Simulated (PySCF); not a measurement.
**B2H7N2P: electronic structure in real space**

For B2H7N2P, the scripts below pull one bond apart with RHF, UHF and CASSCF and localise its valence orbitals.

Program: PySCF 2.14.0. Level of theory: levels as typed in each script, gas phase, geometry from GFN2-xTB. These are calculated values, not measurements.

### 1 The starting structure

SMILES `NBNBP`, 12 atoms, charge 0, spin multiplicity 1.

Bond lengths: N1–B2 1.383 Å, N1–H6 1.004 Å, N1–H7 1.009 Å, B2–N3 1.448 Å, B2–H8 1.173 Å, N3–B4 1.394 Å, N3–H9 1.010 Å, B4–P5 1.915 Å, B4–H10 1.177 Å, P5–H11 1.384 Å, P5–H12 1.384 Å. Angles: B2–N1–H6 123.9°, B2–N1–H7 122.8°, H6–N1–H7 113.3°, N1–B2–N3 121.2°, N1–B2–H8 120.0°, N3–B2–H8 118.8°, B2–N3–B4 132.7°, B2–N3–H9 112.5°, B4–N3–H9 114.8°, N3–B4–P5 123.6°, N3–B4–H10 118.9°, P5–B4–H10 117.4°, B4–P5–H11 96.8°, B4–P5–H12 97.5°, H11–P5–H12 93.5°.

Geometry (Å):

```xyz
12
B2H7N2P
N    -1.4993    1.1914   -0.1253
B    -1.8104   -0.1293    0.1425
N    -0.8176   -1.1750    0.0084
B     0.5697   -1.1511   -0.1236
P     1.6159    0.4505   -0.0405
H    -2.1526    1.9497   -0.0408
H    -0.5898    1.4835   -0.4504
H    -2.9001   -0.4214    0.4647
H    -1.2271   -2.0985    0.0111
H     1.1383   -2.1592   -0.3375
H     2.7541   -0.1254    0.4978
H     1.1601    0.9009    1.1868
```

### 2 Stretching a bond (def2-svp)

Input file input.py:

```python
import numpy as np
from pyscf import gto, scf, mcscf

mol = gto.M(atom='''
N     -1.49927     1.19142    -0.12535
B     -1.81045    -0.12934     0.14249
N     -0.81765    -1.17497     0.00838
B      0.56967    -1.15107    -0.12362
P      1.61595     0.45049    -0.04048
H     -2.15255     1.94972    -0.04081
H     -0.58980     1.48347    -0.45037
H     -2.90012    -0.42135     0.46471
H     -1.22708    -2.09855     0.01113
H      1.13834    -2.15923    -0.33750
H      2.75413    -0.12538     0.49781
H      1.16012     0.90086     1.18676
''', basis='def2-svp', charge=0, spin=0, verbose=4)
# stretch the bond between atoms 3 and 4, from long to short, fragments rigid
a, b, move = 2, 3, [3, 4, 9, 10, 11]
xyz = mol.atom_coords(unit='Angstrom')
u = xyz[b] - xyz[a]
r0 = np.linalg.norm(u)
rows, last, dm_u = [], None, None
for r in [4.34, 3.41, 2.79, 2.4, 2.09, 1.86, 1.7, 1.55, 1.43]:
    new = xyz.copy()
    new[move] += u / r0 * (r - r0)
    m = mol.set_geom_(new, unit='Angstrom', inplace=False)
    rhf = scf.RHF(m).density_fit(auxbasis='def2-universal-jkfit').run()
    uhf = scf.UHF(m).density_fit(auxbasis='def2-universal-jkfit').newton()
    if dm_u is None:
        c = rhf.mo_coeff
        h = m.nelectron // 2 - 1
        ca, cb = c.copy(), c.copy()
        ca[:, h], cb[:, h] = (c[:, h] + c[:, h + 1]) / 2**.5, (c[:, h] - c[:, h + 1]) / 2**.5
        dm_u = np.array([x[:, :h + 1] @ x[:, :h + 1].T for x in (ca, cb)])
    uhf.kernel(dm0=dm_u)
    for _ in range(3):
        c, _, stable, _ = uhf.stability(return_status=True)
        if stable:
            break
        uhf.kernel(c, uhf.mo_occ)
    dm_u = uhf.make_rdm1()
    mc = mcscf.CASSCF(rhf, 2, 2)
    mc.natorb = True
    mc.fix_spin_(ss=0)
    guess = mcscf.addons.make_natural_orbitals(uhf)[1] if last is None else mcscf.project_init_guess(mc, last.mo_coeff, last.mol)
    mc.kernel(guess)
    last = mc
    act = slice(mc.ncore, mc.ncore + mc.ncas)
    print('r %.3f  RHF %.6f  UHF %.6f  <S^2> %.3f  CASSCF %.6f  occupations' % (r, rhf.e_tot, uhf.e_tot, uhf.spin_square()[0], mc.e_tot), mc.mo_occ[act].round(4))
    rows.append((new, rhf.e_tot, uhf.e_tot, uhf.spin_square()[0], mc.e_tot, mc.mo_occ[act], mc.mo_coeff[:, act], dm_u[0] - dm_u[1], rhf.converged and uhf.converged and mc.converged))
    np.savez('result.npz', **{k: [row[i] for row in rows] for i, k in enumerate('xyz rhf uhf s2 cas occ c spin ok'.split())})
```

Launch:

```bash
> OMP_NUM_THREADS=1 python input.py
```

What it wrote:

```text
[ENV] PYSCF_TMPDIR <dir>
[ENV] PYSCF_MAX_MEMORY 1375
[INPUT] verbose = 4
[INPUT] num. atoms = 12
[INPUT] num. electrons = 46
[INPUT] charge = 0
[INPUT] spin (= nelec alpha-beta = 2S) = 0
[INPUT] symmetry False subgroup None
[INPUT] Mole.unit = angstrom
[INPUT] Symbol           X                Y                Z      unit          X                Y                Z       unit  Magmom
[INPUT]  1 N     -1.499270000000   1.191420000000  -0.125350000000 AA   -2.833209686777   2.251457499329  -0.236877169714 Bohr   0.0
[INPUT]  2 B     -1.810450000000  -0.129340000000   0.142490000000 AA   -3.421254662219  -0.244417176951   0.269267075489 Bohr   0.0
[INPUT]  3 N     -0.817650000000  -1.174970000000   0.008380000000 AA   -1.545134565751  -2.220371504580   0.015835904924 Bohr   0.0
[INPUT]  4 B      0.569670000000  -1.151070000000  -0.123620000000 AA    1.076520281381  -2.175207050203  -0.233607943519 Bohr   0.0
[INPUT]  5 P      1.615950000000   0.450490000000  -0.040480000000 AA    3.053702930991   0.851302721855  -0.076496113522 Bohr   0.0
[INPUT]  6 H     -2.152550000000   1.949720000000  -0.040810000000 AA   -4.067729969433   3.684436819587  -0.077119723144 Bohr   0.0
[INPUT]  7 H     -0.589800000000   1.483470000000  -0.450370000000 AA   -1.114560468268   2.803352014009  -0.851075954720 Bohr   0.0
[INPUT]  8 H     -2.900120000000  -0.421350000000   0.464710000000 AA   -5.480432528374  -0.796236102585   0.878174627347 Bohr   0.0
[INPUT]  9 H     -1.227080000000  -2.098550000000   0.011130000000 AA   -2.318845132931  -3.965684758706   0.021032651766 Bohr   0.0
[INPUT] 10 H      1.138340000000  -2.159230000000  -0.337500000000 AA    2.151150836637  -4.080353339945  -0.637782567041 Bohr   0.0
[INPUT] 11 H      2.754130000000  -0.125380000000   0.497810000000 AA    5.204551411448  -0.236933861498   0.940724562070 Bohr   0.0
[INPUT] 12 H      1.160120000000   0.900860000000   1.186760000000 AA    2.192309071630   1.702378676576   2.242651375589 Bohr   0.0

nuclear repulsion = 197.097450417524
number of shells = 53
number of NR pGTOs = 181
number of NR cGTOs = 109
basis = def2-svp
ecp = {}
New geometry
   1 N     -1.499270000000   1.191420000000  -0.125350000000 AA   -2.833209686777   2.251457499329  -0.236877169714 Bohr
   2 B     -1.810450000000  -0.129340000000   0.142490000000 AA   -3.421254662219  -0.244417176951   0.269267075489 Bohr
   3 N     -0.817650000000  -1.174970000000   0.008380000000 AA   -1.545134565751  -2.220371504580   0.015835904924 Bohr
   4 B      3.502202048440  -1.100549921029  -0.402643030299 AA    6.618202704442  -2.079737937157  -0.760885053230 Bohr
   5 P      4.548482048440   0.501010078971  -0.319503030299 AA    8.595385354052   0.946771834901  -0.603773223233 Bohr
   6 H     -2.152550000000   1.949720000000  -0.040810000000 AA   -4.067729969433   3.684436819587  -0.077119723144 Bohr
   7 H     -0.589800000000   1.483470000000  -0.450370000000 AA   -1.114560468268   2.803352014009  -0.851075954720 Bohr
   8 H     -2.900120000000  -0.421350000000   0.464710000000 AA   -5.480432528374  -0.796236102585   0.878174627347 Bohr
   9 H     -1.227080000000  -2.098550000000   0.011130000000 AA   -2.318845132931  -3.965684758706   0.021032651766 Bohr
  10 H      4.070872048440  -2.108709921029  -0.616523030299 AA    7.692833259698  -3.984884226898  -1.165059676752 Bohr
  11 H      5.686662048440  -0.074859921029   0.218786969701 AA   10.746233834509  -0.141464748452   0.413447452359 Bohr
  12 H      4.092652048440   0.951380078971   0.907736969701 AA    7.733991494692   1.797847789622   1.715374265878 Bohr

******** <class 'pyscf.df.df_jk.DFRHF'> ********
method = DFRHF
initial guess = minao
damping factor = 0
level_shift factor = 0
DIIS = <class 'pyscf.scf.diis.CDIIS'>
diis_start_cycle = 1
diis_space = 8
diis_damp = 0
SCF conv_tol = 1e-09
SCF conv_tol_grad = None
SCF max_cycles = 50
direct_scf = False
Set gradient conv threshold to 3.16228e-05
Initial guess from minao.
******** <class 'pyscf.df.df.DF'> ********
auxbasis = def2-universal-jkfit
init E= -502.81074874257
  HOMO = -0.256207696656227  LUMO = -0.0854870977830342  gap/eV = 4.64554
cycle= 1 E= -502.396825046504  delta_E= 0.414  |g|= 0.678  |ddm|= 3.13
  HOMO = -0.163883416477548  LUMO = -0.0862389468115685  gap/eV = 2.11281
cycle= 2 E= -498.92020398953  delta_E= 3.48  |g|= 2.12  |ddm|= 3.05
  HOMO = -0.261989494170042  LUMO = -0.0847512630317966  gap/eV = 4.82290
cycle= 3 E= -502.510014573296  delta_E= -3.59  |g|= 0.398  |ddm|= 3.01
  HOMO = -0.20491925171697  LUMO = -0.106250625855099  gap/eV = 2.68491
cycle= 4 E= -502.559771726987  delta_E= -0.0498  |g|= 0.184  |ddm|= 0.38
  HOMO = -0.191275832475188  LUMO = -0.119960977688895  gap/eV = 1.94058
cycle= 5 E= -502.584395777556  delta_E= -0.0246  |g|= 0.0586  |ddm|= 0.382
  HOMO = -0.207393731230487  LUMO = -0.111301816358267  gap/eV = 2.61479
cycle= 6 E= -502.592342120145  delta_E= -0.00795  |g|= 0.0841  |ddm|= 0.316
  HOMO = -0.223423252856465  LUMO = -0.107371307302575  gap/eV = 3.15793
cycle= 7 E= -502.594563132146  delta_E= -0.00222  |g|= 0.0826  |ddm|= 0.128
  HOMO = -0.231566364881969  LUMO = -0.10166913887777  gap/eV = 3.53468
cycle= 8 E= -502.59707732384  delta_E= -0.00251  |g|= 0.0623  |ddm|= 0.124
  HOMO = -0.235911789412893  LUMO = -0.0925294009884503  gap/eV = 3.90163
cycle= 9 E= -502.599518928999  delta_E= -0.00244  |g|= 0.0402  |ddm|= 0.171
  HOMO = -0.228342278488749  LUMO = -0.0929832797491068  gap/eV = 3.68331
cycle= 10 E= -502.600664768952  delta_E= -0.00115  |g|= 0.0427  |ddm|= 0.126
  HOMO = -0.226813414204551  LUMO = -0.0929144422619936  gap/eV = 3.64358
cycle= 11 E= -502.60101322409  delta_E= -0.000348  |g|= 0.0423  |ddm|= 0.0367
  HOMO = -0.230914763240517  LUMO = -0.0912152161175799  gap/eV = 3.80142
cycle= 12 E= -502.598733755512  delta_E= 0.00228  |g|= 0.0592  |ddm|= 0.195
  HOMO = -0.235124217980602  LUMO = -0.0861233830477808  gap/eV = 4.05452
cycle= 13 E= -502.597267081757  delta_E= 0.00147  |g|= 0.0665  |ddm|= 0.119
  HOMO = -0.233893907786601  LUMO = -0.0807235606837891  gap/eV = 4.16798
cycle= 14 E= -502.597712462029  delta_E= -0.000445  |g|= 0.0712  |ddm|= 0.127
  HOMO = -0.236986269520481  LUMO = -0.0799192250797449  gap/eV = 4.27401
cycle= 15 E= -502.598836639369  delta_E= -0.00112  |g|= 0.0554  |ddm|= 0.0444
  HOMO = -0.239684584789925  LUMO = -0.0829359483306393  gap/eV = 4.26535
cycle= 16 E= -502.599370129266  delta_E= -0.000533  |g|= 0.0312  |ddm|= 0.0556
  HOMO = -0.240497970795512  LUMO = -0.0833904106992667  gap/eV = 4.27511
cycle= 17 E= -502.599161348773  delta_E= 0.000209  |g|= 0.0299  |ddm|= 0.0309
  HOMO = -0.239501627487989  LUMO = -0.0838234243917619  gap/eV = 4.23622
cycle= 18 E= -502.599678413976  delta_E= -0.000517  |g|= 0.0266  |ddm|= 0.0459
  HOMO = -0.238617004432907  LUMO = -0.0833236966522004  gap/eV = 4.22575
cycle= 19 E= -502.599751573295  delta_E= -7.32e-05  |g|= 0.0302  |ddm|= 0.0203
  HOMO = -0.236443414542544  LUMO = -0.0849470406886703  gap/eV = 4.12243
cycle= 20 E= -502.601309218393  delta_E= -0.00156  |g|= 0.0155  |ddm|= 0.133
  HOMO = -0.2296812848332  LUMO = -0.0826327648047749  gap/eV = 4.00139
cycle= 21 E= -502.602836536854  delta_E= -0.00153  |g|= 0.0253  |ddm|= 0.193
  HOMO = -0.227603380035938  LUMO = -0.0873118507907331  gap/eV = 3.81753
cycle= 22 E= -502.603797844503  delta_E= -0.000961  |g|= 0.0158  |ddm|= 0.148
  HOMO = -0.214684537512287  LUMO = -0.072161410069524  gap/eV = 3.87825
cycle= 23 E= -502.601854397088  delta_E= 0.00194  |g|= 0.0786  |ddm|= 0.347
  HOMO = -0.222456154454534  LUMO = -0.0845267987365621  gap/eV = 3.75325
cycle= 24 E= -502.604686155073  delta_E= -0.00283  |g|= 0.00472  |ddm|= 0.192
  HOMO = -0.221736958368998  LUMO = -0.0835588896072221  gap/eV = 3.76002
cycle= 25 E= -502.604777483922  delta_E= -9.13e-05  |g|= 0.00244  |ddm|= 0.0612
  HOMO = -0.220676142018405  LUMO = -0.0826153662922851  gap/eV = 3.75683
cycle= 26 E= -502.604784633499  delta_E= -7.15e-06  |g|= 0.0018  |ddm|= 0.0336
  HOMO = -0.222305011809214  LUMO = -0.0836542870445989  gap/eV = 3.77288
cycle= 27 E= -502.604762385852  delta_E= 2.22e-05  |g|= 0.00744  |ddm|= 0.0318
  HOMO = -0.221708415053502  LUMO = -0.0829908722772812  gap/eV = 3.77470
cycle= 28 E= -502.604788754074  delta_E= -2.64e-05  |g|= 0.00285  |ddm|= 0.0103
  HOMO = -0.221245917743485  LUMO = -0.0822559259818094  gap/eV = 3.78211
cycle= 29 E= -502.604792154921  delta_E= -3.4e-06  |g|= 0.00168  |ddm|= 0.0115
  HOMO = -0.221434127528568  LUMO = -0.0824050698244028  gap/eV = 3.78317
cycle= 30 E= -502.6047936398  delta_E= -1.48e-06  |g|= 0.000419  |ddm|= 0.00381
  HOMO = -0.221494045431824  LUMO = -0.0824520860046709  gap/eV = 3.78352
cycle= 31 E= -502.60479374322  delta_E= -1.03e-07  |g|= 4.31e-05  |ddm|= 0.00141
  HOMO = -0.221496144732177  LUMO = -0.0824525022328073  gap/eV = 3.78357
cycle= 32 E= -502.604793746749  delta_E= -3.53e-09  |g|= 1.3e-05  |ddm|= 0.000215
  HOMO = -0.221492789336996  LUMO = -0.082452058058645  gap/eV = 3.78349
cycle= 33 E= -502.604793747492  delta_E= -7.44e-10  |g|= 6.45e-06  |ddm|= 0.000138
  HOMO = -0.221492753861046  LUMO = -0.0824528676506331  gap/eV = 3.78347
Extra cycle  E= -502.604793747531  delta_E= -3.82e-11  |g|= 8.31e-06  |ddm|= 2.26e-05
converged SCF energy = -502.604793747531

******** <class 'pyscf.soscf.newton_ah.SecondOrderDFUHF'> ********
method = SecondOrderDFUHF
initial guess = minao
damping factor = 0
level_shift factor = 0
DIIS = <class 'pyscf.scf.diis.CDIIS'>
diis_start_cycle = 1
diis_space = 8
diis_damp = 0
SCF conv_tol = 1e-09
SCF conv_tol_grad = None
SCF max_cycles = 50
direct_scf = False
number electrons alpha = 23  beta = 23
******** <class 'pyscf.df.df_jk.DFUHF'> Newton solver flags ********
SCF tol = 1e-09
conv_tol_grad = None
max. SCF cycles = 50
direct_scf = False
...
kf_trust_region = 3
kf_interval = 4
ci_response_space = 4
ci_grad_trust_region = 3
with_dep4 0
natorb = True
canonicalization = True
sorting_mo_energy = False
ao2mo_level = 2
internal_rotation = False
******** <class 'pyscf.fci.addons.SpinPenaltyFCISolver'> ********
max. cycles = 50
conv_tol = 1e-08
davidson only = True
linear dependence = 1e-12
level shift = 0.001
max iter space = 12
nroots = 1
pspace_size = 400
spin = None
DFCASCI/DFCASSCF: density fitting for JK matrix and 2e integral transformation
CASCI E = -502.973144151073  S^2 = 0.0000000
Set conv_tol_grad to 0.000316228
macro iter   1 ( 15 JK    4 micro), CASSCF E = -502.984520725981  dE = -1.13765749e-02  S^2 = 0.0000000
               |grad[o]|=0.378  |grad[c]|=0.024  |ddm|=0.0158  |maxRot[o]|=0.0264
macro iter   2 ( 21 JK    4 micro), CASSCF E = -502.984486294831  dE =  3.44311503e-05  S^2 = 0.0000000
               |grad[o]|=0.0165  |grad[c]|=0.0145  |ddm|=0.008  |maxRot[o]|=0.0203
macro iter   3 ( 21 JK    4 micro), CASSCF E = -502.984695250845  dE = -2.08956014e-04  S^2 = 0.0000000
               |grad[o]|=0.00562  |grad[c]|=0.00217  |ddm|=0.000565  |maxRot[o]|=0.0479
macro iter   4 ( 21 JK    4 micro), CASSCF E = -502.984711634490  dE = -1.63836448e-05  S^2 = 0.0000000
               |grad[o]|=0.00309  |grad[c]|=0.00505  |ddm|=0.00231  |maxRot[o]|=0.00652
macro iter   5 ( 21 JK    4 micro), CASSCF E = -502.984704433888  dE =  7.20060200e-06  S^2 = 0.0000000
               |grad[o]|=0.00226  |grad[c]|=0.00834  |ddm|=0.00475  |maxRot[o]|=0.00329
macro iter   6 ( 21 JK    4 micro), CASSCF E = -502.984814290588  dE = -1.09856701e-04  S^2 = 0.0000000
               |grad[o]|=0.00232  |grad[c]|=0.00124  |ddm|=0.000446  |maxRot[o]|=0.0355
macro iter   7 ( 21 JK    4 micro), CASSCF E = -502.984821273751  dE = -6.98316217e-06  S^2 = 0.0000000
               |grad[o]|=0.00171  |grad[c]|=0.00374  |ddm|=0.00187  |maxRot[o]|=0.00444
macro iter   8 (  7 JK    2 micro), CASSCF E = -502.984920620544  dE = -9.93467931e-05  S^2 = 0.0000000
               |grad[o]|=0.00156  |grad[c]|=0.00513  |ddm|=0.00335  |maxRot[o]|=0.048
macro iter   9 (  6 JK    2 micro), CASSCF E = -502.984967582441  dE = -4.69618969e-05  S^2 = 0.0000000
               |grad[o]|=0.00097  |grad[c]|=0.00387  |ddm|=0.00245  |maxRot[o]|=0.0414
macro iter  10 ( 14 JK    4 micro), CASSCF E = -502.984977053767  dE = -9.47132645e-06  S^2 = 0.0000000
               |grad[o]|=0.000548  |grad[c]|=0.000704  |ddm|=0.000494  |maxRot[o]|=0.0166
macro iter  11 ( 11 JK    2 micro), CASSCF E = -502.984977700746  dE = -6.46979117e-07  S^2 = 0.0000000
               |grad[o]|=0.000221  |grad[c]|=9.34e-05  |ddm|=0.000266  |maxRot[o]|=0.00235
macro iter  12 (  7 JK    1 micro), CASSCF E = -502.984977990673  dE = -2.89927016e-07  S^2 = 0.0000000
               |grad[o]|=0.000138  |grad[c]|=0.000153  |ddm|=4.98e-05  |maxRot[o]|=0.00447
macro iter  13 (  3 JK    1 micro), CASSCF E = -502.984977996503  dE = -5.83020210e-09  S^2 = 0.0000000
               |grad[o]|=4.76e-05  |grad[c]|=4.02e-05  |ddm|=3.33e-05  |maxRot[o]|=0.000168
1-step CASSCF converged in  13 macro (189 JK  40 micro) steps
CASSCF canonicalization
Natural occ [1.98148391 0.01851609]
Natural orbital (expansion on meta-Lowdin AOs) in CAS space
               #1        #2
0 N 1s          -0.00014  -0.00005
0 N 2s           0.02519   0.03031
0 N 3s           0.00193   0.00815
0 N 2px          0.02097   0.02618
0 N 2py          0.04115   0.02419
0 N 2pz          0.09842   0.08450
0 N 3px         -0.00714  -0.01271
0 N 3py         -0.00436  -0.00500
0 N 3pz         -0.02482  -0.04407
0 N 3dxy         0.00188   0.00277
0 N 3dyz        -0.00153  -0.00091
0 N 3dz^2       -0.00044  -0.00148
0 N 3dxz         0.00118   0.00433
0 N 3dx2-y2     -0.00010  -0.00362
1 B 1s          -0.00167  -0.00142
1 B 2s          -0.03618  -0.07459
1 B 3s           0.00515   0.00808
1 B 2px          0.03193   0.04575
1 B 2py         -0.06099  -0.07106
1 B 2pz         -0.22116  -0.30079
1 B 3px          0.00743   0.00642
1 B 3py         -0.01178  -0.03103
1 B 3pz          0.00001   0.08098
1 B 3dxy         0.00056   0.01365
1 B 3dyz        -0.02452  -0.04600
1 B 3dz^2       -0.00250   0.00693
1 B 3dxz         0.01912   0.04966
1 B 3dx2-y2      0.00104   0.00075
2 N 1s           0.00968   0.00058
2 N 2s          -0.29175   0.27257
2 N 3s           0.01196  -0.06999
2 N 2px          0.07991  -0.05136
2 N 2py          0.06790  -0.01787
2 N 2pz         -0.80683   0.38485
2 N 3px          0.01127   0.00623
2 N 3py         -0.00528  -0.03112
2 N 3pz          0.05991   0.40367
2 N 3dxy         0.00011  -0.00452
2 N 3dyz         0.00094  -0.01601
2 N 3dz^2        0.00816   0.13028
2 N 3dxz         0.00546   0.00246
2 N 3dx2-y2     -0.00691   0.00587
3 B 1s          -0.00211  -0.00224
3 B 2s          -0.10446  -0.19338
3 B 3s           0.01125   0.00495
3 B 2px         -0.24013  -0.29422
3 B 2py          0.03867   0.06589
3 B 2pz         -0.31241  -0.52855
3 B 3px         -0.02181  -0.00969
3 B 3py         -0.00015  -0.00559
3 B 3pz          0.01226   0.08550
3 B 3dxy         0.00440   0.01629
3 B 3dyz         0.00206   0.00598
3 B 3dz^2        0.01042   0.02911
3 B 3dxz        -0.03093  -0.09695
3 B 3dx2-y2     -0.01646  -0.04305
4 P 1s          -0.00029  -0.00057
4 P 2s          -0.00219  -0.00532
4 P 3s           0.02696   0.05115
4 P 4s           0.00403   0.01032
4 P 2px         -0.00028  -0.00018
4 P 2py         -0.00021  -0.00011
4 P 2pz         -0.00010  -0.00009
4 P 3px         -0.00665  -0.00335
4 P 3py          0.01691   0.02100
4 P 3pz         -0.03963  -0.07153
4 P 4px          0.00013  -0.00288
4 P 4py          0.00606   0.01220
4 P 4pz         -0.00853  -0.02614
4 P 3dxy         0.00356   0.01004
4 P 3dyz        -0.00411  -0.00094
4 P 3dz^2       -0.00153  -0.00438
4 P 3dxz        -0.00558  -0.00453
4 P 3dx2-y2     -0.00291  -0.00257
5 H 1s          -0.02091  -0.03005
5 H 2s          -0.00046  -0.00431
5 H 2px         -0.00211  -0.00280
5 H 2py         -0.00023   0.00196
5 H 2pz         -0.00447  -0.00510
6 H 1s           0.01148   0.01686
6 H 2s           0.00083   0.00339
6 H 2px         -0.00174  -0.00006
6 H 2py         -0.00080  -0.00113
6 H 2pz         -0.00334  -0.00373
7 H 1s          -0.01444  -0.00406
7 H 2s          -0.00413  -0.00854
7 H 2px         -0.00065  -0.00451
7 H 2py         -0.00174  -0.00919
7 H 2pz         -0.00124  -0.00946
8 H 1s          -0.05521  -0.10357
8 H 2s           0.01467   0.03432
8 H 2px          0.00175  -0.01029
8 H 2py         -0.00325  -0.02219
8 H 2pz          0.02099   0.05865
9 H 1s           0.01927   0.02425
9 H 2s           0.00134   0.00072
9 H 2px         -0.00273  -0.01221
9 H 2py         -0.00044   0.00296
9 H 2pz         -0.00185  -0.01411
10 H 1s         -0.03728  -0.06439
10 H 2s         -0.00818  -0.02496
10 H 2px         0.00106   0.00280
10 H 2py        -0.00039   0.00315
10 H 2pz        -0.00035  -0.00011
11 H 1s         -0.02122  -0.03470
11 H 2s         -0.00322   0.00010
11 H 2px        -0.00113  -0.00198
11 H 2py        -0.00176  -0.00348
11 H 2pz         0.00003  -0.00203
<CAS-nat-orb|mo-hf>  23     20      -0.57396801
<CAS-nat-orb|mo-hf>  23     22       0.58651175
<CAS-nat-orb|mo-hf>  24     28       0.49688149
<CAS-nat-orb|mo-hf>  24     60       0.40614607
CASSCF energy = -502.984977996503
CASCI E = -502.984977996503  E(CI) = -1.69676995072700  S^2 = 0.0000000
r 1.430  RHF -502.970432  UHF -502.970432  <S^2> -0.000  CASSCF -502.984978  occupations [1.9815 0.0185]
```

Wall time 9.9 min (1 thread of Intel Xeon Platinum 8488C (Sapphire Rapids), shared host); peak memory 0.3 GiB.

### 3 What the saved matrices give

Energies in eV, each from its own lowest point:

| N3–B4 (Å) | RHF | UHF | CASSCF | ⟨S²⟩ (UHF) | unpaired electrons (CASSCF) |
| --- | --- | --- | --- | --- | --- |
| 4.34 | 9.95 | 5.14 | 5.68 | 1.01 | 2.00 |
| 3.41 | 8.58 | 5.21 | 5.75 | 1.01 | 1.97 |
| 2.79 | 6.80 | 5.44 | 5.54 | 0.96 | 0.56 |
| 2.40 | 5.16 | 4.97 | 4.45 | 0.45 | 0.13 |
| 2.09 | 3.48 | 3.48 | 3.09 | 0.00 | 0.03 |
| 1.86 | 2.06 | 2.06 | 1.85 | 0.00 | 0.01 |
| 1.70 | 1.07 | 1.07 | 0.98 | 0.00 | 0.00 |
| 1.43 | 0.00 | 0.00 | 0.00 | 0.00 | 0.00 |

(Continued in part 2 of 2.)
